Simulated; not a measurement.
# CH6OSeSi: rigid scan of one bond length, by script

Aim: a rigid scan of one bond length, for CH6OSeSi, run from a script. SMILES: C[SiH](O)[SeH].

All numbers are computed with an electronic-structure code, driven from Python. Level of theory: B3LYP/def2-SVP.

## (1) Starting point

Bond lengths: C1–Si2 1.801 Å, Si2–O3 1.695 Å, Si2–Se4 2.333 Å, C1–H5 1.140 Å, C1–H6 1.154 Å, C1–H7 1.138 Å, Si2–H8 1.430 Å, O3–H9 1.022 Å, Se4–H10 1.504 Å. Angles: C1–Si2–O3 108.9°, C1–Si2–Se4 109.2°, C1–Si2–H8 110.8°, O3–Si2–Se4 108.8°, O3–Si2–H8 109.2°, Se4–Si2–H8 109.9°, Si2–C1–H5 112.6°, Si2–C1–H6 112.1°, Si2–C1–H7 112.0°, H5–C1–H6 106.4°, H5–C1–H7 107.8°, H6–C1–H7 105.6°, Si2–O3–H9 107.4°, Si2–Se4–H10 88.9°.

No structure file is read: the coordinates are typed or built in the script.

## (2) The code

run_scan.py reads:

```python
import dft as az
import matplotlib.pyplot as plt
import numpy as np

GEOMETRY = """
C    -1.05940    0.67220   -0.45900
Si    0.00890   -0.55400    0.31510
O     0.74140    0.13700    1.67810
Se    1.67240   -1.18580   -1.19410
H    -1.59740    0.26670   -1.37870
H    -1.88060    1.04790    0.25900
H    -0.48210    1.60060   -0.77550
H    -0.74380   -1.70200    0.71740
H     1.31770   -0.58550    2.11460
H     2.10590    0.25170   -1.27390
"""

molecule = az.Crystal.molecule()
for line in GEOMETRY.strip().splitlines():
    symbol, *xyz = line.split()
    molecule = molecule.atom(symbol, [float(v) for v in xyz])

symbols = [site.symbol for site in molecule.cartesian_sites]
start = np.array([site.position_ang for site in molecule.cartesian_sites])
axis = (start[7] - start[1]) / np.linalg.norm(start[7] - start[1])
moving = [7]
lengths, energies = [1.22, 1.32, 1.43, 1.57, 1.79, 2.15, 2.57, 3.15], []
for length in lengths:
    xyz = start.copy()
    xyz[moving] += (length - np.linalg.norm(start[7] - start[1])) * axis
    point = az.Crystal.molecule()
    for symbol, place in zip(symbols, xyz):
        point = point.atom(symbol, place.tolist())
    model = (
        point.calculation()
        .basis(gaussian="def2-SVP")
        .functional("B3LYP")
        .accuracy("medium")
        .spin("collinear")
    )
    report = model.run(threads=1).report
    energies.append(report["free_energy_ev"])
    print(f"r = {length:6.3f} A  E = {energies[-1]:.5f} eV  <S^2> = {abs(report['mean_field']['state']['spin_squared']):.3f}")

print("energy above the lowest point (eV):", [round(e - min(energies), 3) for e in energies])
plt.figure(figsize=(4.5, 3))
plt.plot(lengths, np.array(energies) - min(energies), "o-")
plt.xlabel("bond length (A)")
plt.ylabel("E - E(min) (eV)")
plt.tight_layout()
plt.savefig("scan.png", dpi=100)
```

## (3) The calls as engine input

The engine receives this input (first run):

```yaml
crystal:
  periodic: [false, false, false]
  atoms:
    - { symbol: C, position_ang: [-1.0594, 0.6722, -0.459] }
    - { symbol: Si, position_ang: [0.0089, -0.554, 0.3151] }
    - { symbol: O, position_ang: [0.7414, 0.137, 1.6781] }
    - { symbol: Se, position_ang: [1.6724, -1.1858, -1.1941] }
    - { symbol: H, position_ang: [-1.5974, 0.2667, -1.3787] }
    - { symbol: H, position_ang: [-1.8806, 1.0479, 0.259] }
    - { symbol: H, position_ang: [-0.4821, 1.6006, -0.7755] }
    - { symbol: H, position_ang: [-0.6330428948069989, -1.5330759176809283, 0.65820299798174] }
    - { symbol: H, position_ang: [1.3177, -0.5855, 2.1146] }
    - { symbol: H, position_ang: [2.1059, 0.2517, -1.2739] }
accuracy: medium
basis:
  gaussian:
    orbitals: def2-SVP
hamiltonian:
  xc: b3lyp
magnetization:
  spin_polarized: true
```

## (4) Running it

Run with:

```console
> python run_scan.py
```

Output:

```text
r =  1.220 A  E = -76398.76006 eV  <S^2> = 0.000
r =  1.320 A  E = -76399.41732 eV  <S^2> = 0.000
r =  1.430 A  E = -76399.72071 eV  <S^2> = 0.000
r =  1.570 A  E = -76399.71224 eV  <S^2> = 0.000
r =  1.790 A  E = -76399.24737 eV  <S^2> = 0.000
r =  2.150 A  E = -76398.13292 eV  <S^2> = 0.000
r =  2.570 A  E = -76396.91918 eV  <S^2> = 0.000
r =  3.150 A  E = -76396.03843 eV  <S^2> = 0.683
energy above the lowest point (eV): [0.961, 0.303, 0.0, 0.008, 0.473, 1.588, 2.802, 3.682]
```

It took 78 s on 1 thread of Arm Neoverse V1, shared host; peak memory 0.49 GiB.

## (5) Inputs of later runs

The engine's inputs for some of the other runs:

Run 3, against run 1:

```diff
@@ -11 +11 @@
-    - { symbol: H, position_ang: [-0.6330428948069989, -1.5330759176809283, 0.65820299798174] }
+    - { symbol: H, position_ang: [-0.7435412619459086, -1.701605378921088, 0.7172617107490887] }
```

Run 4, against run 1:

```diff
@@ -11 +11 @@
-    - { symbol: H, position_ang: [-0.6330428948069989, -1.5330759176809283, 0.65820299798174] }
+    - { symbol: H, position_ang: [-0.8172068400385152, -1.813958353081195, 0.7566341859273212] }
```

Run 8, against run 1:

```diff
@@ -11 +11 @@
-    - { symbol: H, position_ang: [-0.6330428948069989, -1.5330759176809283, 0.65820299798174] }
+    - { symbol: H, position_ang: [-1.648575507083645, -3.0819419186023973, 1.2009806915102303] }
```

## (6) What each run gave

One row for each of the 8 runs:

```csv
run,distance (Å),energy from run 3 (eV),<S²>,SCF cycles,CPU time (s)
1,1.22,0.9606,0.00,17,7.1
2,1.32,0.3034,0.00,17,7
3,1.43,0.0000,0.00,17,7.1
4,1.57,0.0085,0.00,17,7
5,1.79,0.4733,0.00,17,7
6,2.15,1.5878,0.00,18,7.5
7,2.57,2.8015,0.00,30,15
8,3.15,3.6823,0.68,55,19
```

## (7) What came out

```
                  quantity     value
             runs compared         8
           range of energy  3.682 eV
lowest point, distance (Å)      1.43
```

In words: The lowest point, at 1.43, lies inside the range. The ends stand 0.961 and 3.68 eV above it. The distance scanned is the script's pair 1, 7. <S²> moves from 0.00 to 0.68: along the scan the mean field breaks spin symmetry. The rest of the molecule is held rigid at a force-field or estimated start geometry, and the basis set is modest; single-reference methods fail as a bond breaks. b3lyp holds the VWN-RPA fit, as in Gaussian; the form of ORCA and Turbomole is b3lyp5.
